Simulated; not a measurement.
# C₆H₈ClN: energies up the ladder

Aim: energies up the ladder, for C₆H₈ClN, with the cost of each level.

Method: the levels named in each step.

### 1 The system as given

Bond lengths (14 of 15 bonds, heavy atoms first): Cl1–C2 1.733 Å, C2–C3 1.385 Å, C3–C4 1.385 Å, C4–C5 1.386 Å, C5–C6 1.385 Å, C2–C7 1.385 Å, C6–C7 1.384 Å, C3–H9 1.079 Å, C4–H10 1.081 Å, C5–H11 1.080 Å, C6–H12 1.080 Å, C7–H13 1.079 Å, N8–H14 1.013 Å, N8–H15 1.013 Å. Angles (14 of 21 angles, heavy atoms first): Cl1–C2–C3 119.5°, Cl1–C2–C7 119.4°, C3–C2–C7 121.1°, C2–C3–C4 119.4°, C3–C4–C5 120.0°, C4–C5–C6 120.1°, C5–C6–C7 120.3°, C2–C7–C6 119.1°, C2–C3–H9 120.1°, C4–C3–H9 120.6°, C3–C4–H10 119.3°, C5–C4–H10 120.7°, C4–C5–H11 120.0°, C6–C5–H11 119.9°.

Structure file:

```xyz
16

Cl    0.6549    2.2782    1.0485
C    -0.0231    0.7348    0.6479
C     0.2987    0.1414   -0.5610
C    -0.2390   -1.0957   -0.8748
C    -1.0914   -1.7269    0.0167
C    -1.4065   -1.1238    1.2229
C    -0.8737    0.1123    1.5463
N     1.1680   -2.3585   -3.6116
H     0.9644    0.6405   -1.2479
H     0.0234   -1.5632   -1.8135
H    -1.5097   -2.6918   -0.2278
H    -2.0673   -1.6157    1.9215
H    -1.1120    0.5892    2.4841
H     1.1828   -1.7558   -4.4258
H     2.1201   -2.4381   -3.2742
H     0.8729   -3.2784   -3.9165
```

### 2 A rough first relaxation, PBE-D4/def2-SVP

input.yaml

```yaml
crystal:
  periodic: [false, false, false]
  atoms:
    - { symbol: Cl, position_ang: [0.65487, 2.27825, 1.04851] }
    - { symbol: C, position_ang: [-0.02314, 0.73479, 0.64785] }
    - { symbol: C, position_ang: [0.29872, 0.14138, -0.56103] }
    - { symbol: C, position_ang: [-0.23899, -1.09574, -0.87476] }
    - { symbol: C, position_ang: [-1.09141, -1.72687, 0.01674] }
    - { symbol: C, position_ang: [-1.40654, -1.12376, 1.22292] }
    - { symbol: C, position_ang: [-0.87365, 0.11228, 1.54626] }
    - { symbol: "N", position_ang: [1.16804, -2.35848, -3.61158] }
    - { symbol: H, position_ang: [0.96438, 0.64046, -1.24786] }
    - { symbol: H, position_ang: [0.02341, -1.56316, -1.81355] }
    - { symbol: H, position_ang: [-1.50969, -2.69183, -0.22781] }
    - { symbol: H, position_ang: [-2.06733, -1.61569, 1.92148] }
    - { symbol: H, position_ang: [-1.11205, 0.58918, 2.4841] }
    - { symbol: H, position_ang: [1.18284, -1.75582, -4.42576] }
    - { symbol: H, position_ang: [2.12013, -2.43807, -3.27425] }
    - { symbol: H, position_ang: [0.87292, -3.27837, -3.91649] }
basis:
  gaussian: { orbitals: def2-SVP }
hamiltonian:
  xc: pbe
  dispersion: d4
relax:
  f_tol: 0.03
  max_steps: 200
```

Run with:

```
$ dft run input.yaml --threads 4 --pin off --max-ram 10240MiB --backend cpu --events-out ev --progress --plain --runs-dir out
```

Log (excerpt; [...] marks lines left out):

```text
Warning: RAYON_NUM_THREADS=4 ignored (pool sized by the plan → 4); use --threads N
[...]
Functional definition: PBE
[...]
1779 factors; their error is unknown
[...]
mean field -20340.07414762 eV, -747.4839379277 hartree, gradient 2.9e-5 eV, S^2 0.000000; 0 other end points of the search recorded, 0 dependent functions left out
[...]
reference -20340.07419008 eV, -747.4839394880 hartree; 34, 34 occupied and 122, 122 virtual orbitals, 1779 factors
relax step   1: F+E_penalty+E_count = -20340.47604797 eV  Δ(F+E_penalty+E_count) = +0.000e0 eV  max|allowed force component| = 7.591e-1 eV/Å  Δτ_max = 0.0000 Å  (31 SCF iters, accepted)
[...]
relax step   3: F+E_penalty+E_count = -20340.59673124 eV  Δ(F+E_penalty+E_count) = -1.121e-2 eV  max|allowed force component| = 1.206e-1 eV/Å  Δτ_max = 0.0900 Å  (33 SCF iters, accepted)
[...]
relax step   5: F+E_penalty+E_count = -20340.60150067 eV  Δ(F+E_penalty+E_count) = -6.444e-4 eV  max|allowed force component| = 2.700e-2 eV/Å  Δτ_max = 0.0499 Å  (33 SCF iters, accepted)
[...]
relax step   7: F+E_penalty+E_count = -20340.60236098 eV  Δ(F+E_penalty+E_count) = -4.064e-4 eV  max|allowed force component| = 1.473e-1 eV/Å  Δτ_max = 0.0751 Å  (32 SCF iters, accepted)
[...]
relax step   9: F+E_penalty+E_count = -20340.60300395 eV  Δ(F+E_penalty+E_count) = -2.382e-4 eV  max|allowed force component| = 3.658e-3 eV/Å  Δτ_max = 0.0132 Å  (34 SCF iters, accepted)
[...]
Total energy: -20340.60322810 eV, -747.5033812765 hartree
Atom 0 at     0.557095     2.379126     1.124796 Å, force     0.000003     0.001712     0.000440 eV/Å
Atom 1 at    -0.047411     0.791022     0.705378 Å, force    -0.000775    -0.004932     0.001108 eV/Å
Atom 2 at     0.392370     0.172880    -0.476048 Å, force     0.000482     0.001003    -0.002500 eV/Å
Atom 3 at    -0.092203    -1.101303    -0.812576 Å, force     0.000596     0.002912     0.004375 eV/Å
Atom 4 at    -1.010572    -1.744955     0.034097 Å, force    -0.000189    -0.001247    -0.002406 eV/Å
Atom 5 at    -1.443338    -1.117045     1.213151 Å, force     0.001711     0.001052    -0.000246 eV/Å
Atom 6 at    -0.964706     0.156271     1.558210 Å, force    -0.001170     0.000940    -0.000559 eV/Å
Atom 7 at     1.131205    -2.419320    -3.660556 Å, force     0.000432     0.001919     0.007004 eV/Å
Atom 8 at     1.111551     0.693069    -1.125266 Å, force    -0.000536    -0.000225     0.000939 eV/Å
Atom 9 at     0.259014    -1.585218    -1.744642 Å, force    -0.000158    -0.000964     0.001200 eV/Å
Atom 10 at    -1.391330    -2.743997    -0.228095 Å, force     0.000719     0.001601    -0.000024 eV/Å
Atom 11 at    -2.162937    -1.619413     1.878188 Å, force     0.000690    -0.000222    -0.001166 eV/Å
Atom 12 at    -1.293895     0.660380     2.477845 Å, force    -0.000181    -0.000606    -0.000713 eV/Å
Atom 13 at     1.034098    -1.775035    -4.457548 Å, force     0.000888    -0.002203    -0.001918 eV/Å
Atom 14 at     2.143127    -2.583691    -3.565861 Å, force    -0.004096    -0.001134    -0.003928 eV/Å
Atom 15 at     0.740442    -3.314221    -3.986303 Å, force     0.001584     0.000393    -0.001607 eV/Å
Dipole moment:     0.136347    -0.517533    -0.601748 e Å
```

It took 69 s on 4 threads of Intel Xeon at 2.50GHz (Skylake/Cascade Lake), shared host; peak memory 0.23 GiB.

Step by step:

| step | E - E(step 1) (eV) | largest force component (eV/Å) |
| --- | --- | --- |
| 1 | 0.0000 | 0.7591 |
| 2 | -0.1095 | 0.2825 |
| 3 | -0.1207 | 0.1206 |
| 4 | -0.1248 | 0.0282 |
| 5 | -0.1255 | 0.0270 |
| 6 | -0.1259 | 0.0507 |
| 7 | -0.1263 | 0.1473 |
| 8 | -0.1267 | 0.0630 |
| 9 | -0.1270 | 0.0037 |
| 10 | -0.1271 | 0.0070 |

Step 1 is the start.

Before: Bond lengths (14 of 15 bonds, heavy atoms first): Cl1–C2 1.733 Å, C2–C3 1.385 Å, C3–C4 1.385 Å, C4–C5 1.386 Å, C5–C6 1.385 Å, C2–C7 1.385 Å, C6–C7 1.384 Å, C3–H9 1.079 Å, C4–H10 1.081 Å, C5–H11 1.080 Å, C6–H12 1.080 Å, C7–H13 1.079 Å, N8–H14 1.013 Å, N8–H15 1.013 Å. Angles (14 of 21 angles, heavy atoms first): Cl1–C2–C3 119.5°, Cl1–C2–C7 119.4°, C3–C2–C7 121.1°, C2–C3–C4 119.4°, C3–C4–C5 120.0°, C4–C5–C6 120.1°, C5–C6–C7 120.3°, C2–C7–C6 119.1°, C2–C3–H9 120.1°, C4–C3–H9 120.6°, C3–C4–H10 119.3°, C5–C4–H10 120.7°, C4–C5–H11 120.0°, C6–C5–H11 119.9°.

After: Bond lengths (14 of 15 bonds, heavy atoms first): Cl1–C2 1.750 Å, C2–C3 1.404 Å, C3–C4 1.404 Å, C4–C5 1.405 Å, C5–C6 1.404 Å, C2–C7 1.404 Å, C6–C7 1.403 Å, C3–H9 1.100 Å, C4–H10 1.107 Å, C5–H11 1.101 Å, C6–H12 1.101 Å, C7–H13 1.099 Å, N8–H14 1.029 Å, N8–H15 1.030 Å. Angles (14 of 21 angles, heavy atoms first): Cl1–C2–C3 119.5°, Cl1–C2–C7 119.4°, C3–C2–C7 121.1°, C2–C3–C4 119.5°, C3–C4–C5 119.8°, C4–C5–C6 120.2°, C5–C6–C7 120.5°, C2–C7–C6 118.9°, C2–C3–H9 119.6°, C4–C3–H9 120.9°, C3–C4–H10 119.3°, C5–C4–H10 120.9°, C4–C5–H11 119.9°, C6–C5–H11 119.9°.

### 3 Relaxation, PBE0-D4/def2-TZVP

input.yaml

```yaml
crystal:
  periodic: [false, false, false]
  atoms:
    - { symbol: Cl, position_ang: [0.5570953, 2.37912623, 1.12479613] }
    - { symbol: C, position_ang: [-0.04741093, 0.79102219, 0.7053777] }
    - { symbol: C, position_ang: [0.39237041, 0.17287958, -0.47604764] }
    - { symbol: C, position_ang: [-0.09220278, -1.1013034, -0.81257579] }
    - { symbol: C, position_ang: [-1.01057241, -1.74495499, 0.03409659] }
    - { symbol: C, position_ang: [-1.44333779, -1.11704507, 1.2131512] }
    - { symbol: C, position_ang: [-0.96470641, 0.15627138, 1.55821002] }
    - { symbol: "N", position_ang: [1.13120509, -2.41932033, -3.66055612] }
    - { symbol: H, position_ang: [1.11155088, 0.69306935, -1.12526606] }
    - { symbol: H, position_ang: [0.25901435, -1.58521842, -1.74464175] }
    - { symbol: H, position_ang: [-1.3913303, -2.74399697, -0.22809532] }
    - { symbol: H, position_ang: [-2.16293654, -1.61941297, 1.87818813] }
    - { symbol: H, position_ang: [-1.29389514, 0.66038003, 2.47784483] }
    - { symbol: H, position_ang: [1.03409775, -1.77503453, -4.45754774] }
    - { symbol: H, position_ang: [2.1431267, -2.58369131, -3.56586124] }
    - { symbol: H, position_ang: [0.74044183, -3.31422077, -3.98630294] }
basis:
  gaussian: { orbitals: def2-TZVP }
hamiltonian:
  xc: pbe0
  dispersion: d4
relax:
  f_tol: 0.004
  max_steps: 150
```

Run with:

```
$ dft run input.yaml --threads 4 --pin off --max-ram 10240MiB --backend cpu --events-out ev --progress --plain --runs-dir out
```

Log:

```text
Warning: RAYON_NUM_THREADS=4 ignored (pool sized by the plan → 4); use --threads N
The last accepted step is kept in <dir> (removed where the run ends without a failure and the disk answers)
Engine: dft, x86_64-unknown-linux-gnu
Functional definition: PBE0
  parameter a = 0.25
  parameter kappa = 0.804
  parameter beta = 0.06672455060314922
  exchange = (1 - a)*pbe_x(kappa = kappa, mu = beta*pi^2/3) + a*exact_x
  correlation = pbe_c(beta = beta)
1855 factors; their error is unknown
mean field evaluation 1: about -20340.0255 eV, gradient 8.1e1 eV
mean field evaluation 2: about -20328.4284 eV, gradient 1.0e2 eV
mean field evaluation 4: about -20354.7624 eV, gradient 4.3e0 eV
mean field evaluation 8: about -20354.8050 eV, gradient 4.3e-1 eV
mean field evaluation 16: about -20354.8341 eV, gradient 9.4e-3 eV
mean field -20354.83411622 eV, -748.0263567689 hartree, gradient 4.4e-5 eV, S^2 0.000000; 0 other end points of the search recorded, 0 dependent functions left out
the calculation of the forces begins
reference -20354.83415522 eV, -748.0263582021 hartree; 34, 34 occupied and 268, 268 virtual orbitals, 1855 factors
relax step   1: F+E_penalty+E_count = -20355.16989929 eV  Δ(F+E_penalty+E_count) = +0.000e0 eV  max|allowed force component| = 7.881e-1 eV/Å  Δτ_max = 0.0000 Å  (33 SCF iters, accepted)
these checks for a lower state are left out or cut short: starts, cluster_reference, orbital_swaps, neighbouring_geometries, increment
1855 factors; their error is unknown
mean field -20354.92769347 eV, -748.0297956695 hartree, gradient 2.0e-5 eV, S^2 0.000000; 0 other end points of the search recorded, 0 dependent functions left out
the calculation of the forces begins
reference -20354.92773275 eV, -748.0297971131 hartree; 34, 34 occupied and 268, 268 virtual orbitals, 1855 factors
relax step   2: F+E_penalty+E_count = -20355.26177100 eV  Δ(F+E_penalty+E_count) = -9.187e-2 eV  max|allowed force component| = 3.070e-1 eV/Å  Δτ_max = 0.1275 Å  (33 SCF iters, accepted)
these checks for a lower state are left out or cut short: starts, cluster_reference, orbital_swaps, neighbouring_geometries, increment
1855 factors; their error is unknown
mean field evaluation 32: about -20354.9337 eV, gradient 5.0e-4 eV
mean field -20354.93370784 eV, -748.0300166936 hartree, gradient 2.0e-5 eV, S^2 0.000000; 0 other end points of the search recorded, 0 dependent functions left out
the calculation of the forces begins
reference -20354.93374684 eV, -748.0300181269 hartree; 34, 34 occupied and 268, 268 virtual orbitals, 1855 factors
relax step   3: F+E_penalty+E_count = -20355.27044814 eV  Δ(F+E_penalty+E_count) = -8.677e-3 eV  max|allowed force component| = 1.078e-1 eV/Å  Δτ_max = 0.0781 Å  (33 SCF iters, accepted)
these checks for a lower state are left out or cut short: starts, cluster_reference, orbital_swaps, neighbouring_geometries, increment
1855 factors; their error is unknown
mean field -20354.93503483 eV, -748.0300654595 hartree, gradient 2.0e-5 eV, S^2 0.000000; 0 other end points of the search recorded, 0 dependent functions left out
the calculation of the forces begins
reference -20354.93507387 eV, -748.0300668944 hartree; 34, 34 occupied and 268, 268 virtual orbitals, 1855 factors
relax step   4: F+E_penalty+E_count = -20355.27146623 eV  Δ(F+E_penalty+E_count) = -1.018e-3 eV  max|allowed force component| = 5.627e-2 eV/Å  Δτ_max = 0.0135 Å  (33 SCF iters, accepted)
these checks for a lower state are left out or cut short: starts, cluster_reference, orbital_swaps, neighbouring_geometries, increment
1855 factors; their error is unknown
mean field -20354.93542906 eV, -748.0300799470 hartree, gradient 2.0e-5 eV, S^2 0.000000; 0 other end points of the search recorded, 0 dependent functions left out
the calculation of the forces begins
reference -20354.93546813 eV, -748.0300813828 hartree; 34, 34 occupied and 268, 268 virtual orbitals, 1855 factors
relax step   5: F+E_penalty+E_count = -20355.27164768 eV  Δ(F+E_penalty+E_count) = -1.814e-4 eV  max|allowed force component| = 1.644e-3 eV/Å  Δτ_max = 0.0151 Å  (34 SCF iters, accepted)
these checks for a lower state are left out or cut short: starts, cluster_reference, orbital_swaps, neighbouring_geometries, increment
1855 factors; their error is unknown
mean field -20354.93553813 eV, -748.0300839556 hartree, gradient 2.0e-5 eV, S^2 0.000000; 0 other end points of the search recorded, 0 dependent functions left out
the calculation of the forces begins
reference -20354.93557722 eV, -748.0300853920 hartree; 34, 34 occupied and 268, 268 virtual orbitals, 1855 factors
relax step   6: F+E_penalty+E_count = -20355.27166031 eV  Δ(F+E_penalty+E_count) = -1.262e-5 eV  max|allowed force component| = 1.883e-3 eV/Å  Δτ_max = 0.0123 Å  (34 SCF iters, accepted)
1855 factors; their error is unknown
mean field evaluation 64: about -20339.2465 eV, gradient 8.4e1 eV
mean field -20354.93553813 eV, -748.0300839556 hartree, gradient 2.0e-5 eV, S^2 0.000000; 1 other end points of the search recorded, 0 dependent functions left out
the calculation of the forces begins
reference -20354.93557722 eV, -748.0300853920 hartree; 34, 34 occupied and 268, 268 virtual orbitals, 1855 factors
Total energy: -20355.27169939 eV, -748.0424376540 hartree
Atom 0 at     0.534878     2.355626     1.134206 Å, force     0.000413     0.000345     0.000295 eV/Å
Atom 1 at    -0.061769     0.784075     0.720259 Å, force    -0.001663     0.000440    -0.000950 eV/Å
Atom 2 at     0.375170     0.174791    -0.444832 Å, force     0.000901     0.000177     0.000054 eV/Å
Atom 3 at    -0.103764    -1.084417    -0.775346 Å, force     0.000101    -0.000512     0.000136 eV/Å
Atom 4 at    -1.012099    -1.720929     0.058771 Å, force     0.000146     0.000053     0.000090 eV/Å
Atom 5 at    -1.441130    -1.099269     1.222103 Å, force    -0.000674     0.000136     0.000166 eV/Å
Atom 6 at    -0.968331     0.159290     1.561340 Å, force     0.000497    -0.000158     0.000639 eV/Å
Atom 7 at     1.172325    -2.450539    -3.739070 Å, force     0.000933    -0.000221    -0.000124 eV/Å
Atom 8 at     1.084236     0.684516    -1.085150 Å, force     0.000472     0.000174    -0.000215 eV/Å
Atom 9 at     0.240037    -1.562280    -1.688591 Å, force     0.001380    -0.000082    -0.000288 eV/Å
Atom 10 at    -1.386003    -2.704802    -0.199780 Å, force    -0.000287    -0.000592     0.000091 eV/Å
Atom 11 at    -2.150572    -1.593621     1.876000 Å, force    -0.000460    -0.000355     0.000140 eV/Å
Atom 12 at    -1.295399     0.655085     2.466446 Å, force    -0.000120     0.000327     0.000421 eV/Å
Atom 13 at     1.054837    -1.804882    -4.510583 Å, force     0.000148     0.000183    -0.000268 eV/Å
Atom 14 at     2.166656    -2.615823    -3.639105 Å, force    -0.001883     0.000304    -0.000220 eV/Å
Atom 15 at     0.753439    -3.328271    -4.021898 Å, force     0.000097    -0.000221     0.000032 eV/Å
Dipole moment:     0.069137    -0.523119    -0.518283 e Å
```

It took 2.6 min on 4 threads of Intel Xeon at 2.50GHz (Skylake/Cascade Lake), shared host; peak memory 1.1 GiB.

The steps of the relaxation:

```csv
step,E - E(step 1) (eV),largest force component (eV/Å)
1,0.0000,0.7881
2,-0.0919,0.3070
3,-0.1005,0.1078
4,-0.1016,0.0563
5,-0.1017,0.0016
6,-0.1018,0.0019
```

Step 1 is the start.

Before: Bond lengths (14 of 15 bonds, heavy atoms first): Cl1–C2 1.750 Å, C2–C3 1.404 Å, C3–C4 1.404 Å, C4–C5 1.405 Å, C5–C6 1.404 Å, C2–C7 1.404 Å, C6–C7 1.403 Å, C3–H9 1.100 Å, C4–H10 1.107 Å, C5–H11 1.101 Å, C6–H12 1.101 Å, C7–H13 1.099 Å, N8–H14 1.029 Å, N8–H15 1.030 Å. Angles (14 of 21 angles, heavy atoms first): Cl1–C2–C3 119.5°, Cl1–C2–C7 119.4°, C3–C2–C7 121.1°, C2–C3–C4 119.5°, C3–C4–C5 119.8°, C4–C5–C6 120.2°, C5–C6–C7 120.5°, C2–C7–C6 118.9°, C2–C3–H9 119.6°, C4–C3–H9 120.9°, C3–C4–H10 119.3°, C5–C4–H10 120.9°, C4–C5–H11 119.9°, C6–C5–H11 119.9°.

After: Bond lengths (14 of 15 bonds, heavy atoms first): Cl1–C2 1.731 Å, C2–C3 1.385 Å, C3–C4 1.387 Å, C4–C5 1.388 Å, C5–C6 1.387 Å, C2–C7 1.386 Å, C6–C7 1.387 Å, C3–H9 1.083 Å, C4–H10 1.087 Å, C5–H11 1.084 Å, C6–H12 1.084 Å, C7–H13 1.083 Å, N8–H14 1.013 Å, N8–H15 1.013 Å. Angles (14 of 21 angles, heavy atoms first): Cl1–C2–C3 119.4°, Cl1–C2–C7 119.3°, C3–C2–C7 121.2°, C2–C3–C4 119.4°, C3–C4–C5 119.9°, C4–C5–C6 120.1°, C5–C6–C7 120.4°, C2–C7–C6 118.9°, C2–C3–H9 119.8°, C4–C3–H9 120.8°, C3–C4–H10 119.4°, C5–C4–H10 120.7°, C4–C5–H11 119.9°, C6–C5–H11 120.0°.

### 4 Relaxation, PBE0-D4/def2-SVP

input.yaml

```yaml
crystal:
  periodic: [false, false, false]
  atoms:
    - { symbol: Cl, position_ang: [0.53487845, 2.35562601, 1.1342059] }
    - { symbol: C, position_ang: [-0.06176949, 0.78407498, 0.7202587] }
    - { symbol: C, position_ang: [0.37517021, 0.17479144, -0.44483184] }
    - { symbol: C, position_ang: [-0.10376392, -1.08441685, -0.77534599] }
    - { symbol: C, position_ang: [-1.01209947, -1.72092913, 0.05877111] }
    - { symbol: C, position_ang: [-1.44113018, -1.09926945, 1.22210266] }
    - { symbol: C, position_ang: [-0.96833056, 0.15929047, 1.56133951] }
    - { symbol: "N", position_ang: [1.17232485, -2.45053931, -3.73906954] }
    - { symbol: H, position_ang: [1.08423645, 0.68451603, -1.08514997] }
    - { symbol: H, position_ang: [0.24003692, -1.56227965, -1.68859111] }
    - { symbol: H, position_ang: [-1.38600298, -2.70480246, -0.19978012] }
    - { symbol: H, position_ang: [-2.15057247, -1.59362146, 1.87600038] }
    - { symbol: H, position_ang: [-1.29539937, 0.65508483, 2.46644611] }
    - { symbol: H, position_ang: [1.05483716, -1.80488151, -4.51058309] }
    - { symbol: H, position_ang: [2.16665553, -2.61582296, -3.6391049] }
    - { symbol: H, position_ang: [0.75343887, -3.32827097, -4.0218978] }
basis:
  gaussian: { orbitals: def2-SVP }
hamiltonian:
  xc: pbe0
  dispersion: d4
relax:
  f_tol: 0.004
  max_steps: 80
```

Run with:

```
$ dft run input.yaml --threads 4 --pin off --max-ram 10240MiB --backend cpu --events-out ev --progress --plain --runs-dir out
```

Log (excerpt; [...] marks lines left out):

```text
Warning: RAYON_NUM_THREADS=4 ignored (pool sized by the plan → 4); use --threads N
[...]
[... 1 set-up line as earlier in the session ...]
[...]
1777 factors; integrals over basis functions are off by at most 4.8e-4 eV
[...]
mean field -20342.05710716 eV, -747.5568103467 hartree, gradient 5.5e-5 eV, S^2 0.000000; 0 other end points of the search recorded, 0 dependent functions left out
[...]
reference -20342.05713995 eV, -747.5568115517 hartree; 34, 34 occupied and 122, 122 virtual orbitals, 1777 factors
relax step   1: F+E_penalty+E_count = -20342.39322933 eV  Δ(F+E_penalty+E_count) = +0.000e0 eV  max|allowed force component| = 3.426e-1 eV/Å  Δτ_max = 0.0000 Å  (28 SCF iters, accepted)
[...]
relax step   3: F+E_penalty+E_count = -20342.41657428 eV  Δ(F+E_penalty+E_count) = -2.024e-3 eV  max|allowed force component| = 5.925e-2 eV/Å  Δτ_max = 0.0447 Å  (26 SCF iters, accepted)
[...]
Atom 6 at    -0.975418     0.150671     1.546190 Å, force     0.000130     0.000053    -0.000275 eV/Å
Atom 7 at     1.125708    -2.441367    -3.669246 Å, force    -0.000554     0.000162    -0.000980 eV/Å
Atom 8 at     1.123340     0.715820    -1.081485 Å, force    -0.000403     0.000014     0.000587 eV/Å
Atom 9 at     0.301381    -1.552396    -1.720972 Å, force    -0.000089     0.000279     0.000703 eV/Å
Atom 10 at    -1.346272    -2.722540    -0.249207 Å, force     0.000236     0.000480    -0.000091 eV/Å
Atom 11 at    -2.155074    -1.624790     1.835362 Å, force     0.000433     0.000152    -0.000428 eV/Å
Atom 12 at    -1.321273     0.643357     2.456433 Å, force     0.000344    -0.000174    -0.000475 eV/Å
Atom 13 at     0.996284    -1.806491    -4.455948 Å, force    -0.000037    -0.000287     0.000398 eV/Å
Atom 14 at     2.127074    -2.622410    -3.613203 Å, force     0.000443    -0.000170     0.000315 eV/Å
Atom 15 at     0.694254    -3.322765    -3.944207 Å, force     0.000158     0.000252     0.000370 eV/Å
Dipole moment:     0.103240    -0.546130    -0.600126 e Å
```

Wall time 2 min (4 threads of Intel Xeon at 2.50GHz (Skylake/Cascade Lake), shared host); peak memory 0.49 GiB.

Relaxation path:

| step | E - E(step 1) (eV) | largest force component (eV/Å) |
| --- | --- | --- |
| 1 | 0.0000 | 0.3426 |
| 2 | -0.0213 | 0.1076 |
| 3 | -0.0233 | 0.0593 |
| 4 | -0.0236 | 0.0317 |
| 5 | -0.0236 | 0.0011 |
| 6 | -0.0236 | 0.0037 |
| 7 | -0.0237 | 0.0097 |
| 8 | -0.0237 | 0.0131 |
| 9 | -0.0237 | 0.0130 |
| 10 | -0.0237 | 0.0052 |
| 11 | -0.0237 | 0.0010 |

Step 1 is the start.

Before: Bond lengths (14 of 15 bonds, heavy atoms first): Cl1–C2 1.731 Å, C2–C3 1.385 Å, C3–C4 1.387 Å, C4–C5 1.388 Å, C5–C6 1.387 Å, C2–C7 1.386 Å, C6–C7 1.387 Å, C3–H9 1.083 Å, C4–H10 1.087 Å, C5–H11 1.084 Å, C6–H12 1.084 Å, C7–H13 1.083 Å, N8–H14 1.013 Å, N8–H15 1.013 Å. Angles (14 of 21 angles, heavy atoms first): Cl1–C2–C3 119.4°, Cl1–C2–C7 119.3°, C3–C2–C7 121.2°, C2–C3–C4 119.4°, C3–C4–C5 119.9°, C4–C5–C6 120.1°, C5–C6–C7 120.4°, C2–C7–C6 118.9°, C2–C3–H9 119.8°, C4–C3–H9 120.8°, C3–C4–H10 119.4°, C5–C4–H10 120.7°, C4–C5–H11 119.9°, C6–C5–H11 120.0°.

After: Bond lengths (14 of 15 bonds, heavy atoms first): Cl1–C2 1.736 Å, C2–C3 1.394 Å, C3–C4 1.394 Å, C4–C5 1.395 Å, C5–C6 1.394 Å, C2–C7 1.394 Å, C6–C7 1.394 Å, C3–H9 1.092 Å, C4–H10 1.098 Å, C5–H11 1.093 Å, C6–H12 1.093 Å, C7–H13 1.091 Å, N8–H14 1.019 Å, N8–H15 1.019 Å. Angles (14 of 21 angles, heavy atoms first): Cl1–C2–C3 119.5°, Cl1–C2–C7 119.4°, C3–C2–C7 121.1°, C2–C3–C4 119.5°, C3–C4–C5 119.8°, C4–C5–C6 120.2°, C5–C6–C7 120.4°, C2–C7–C6 119.0°, C2–C3–H9 119.6°, C4–C3–H9 120.9°, C3–C4–H10 119.5°, C5–C4–H10 120.7°, C4–C5–H11 119.9°, C6–C5–H11 120.0°.

(Part 1 of 2 ends here.)
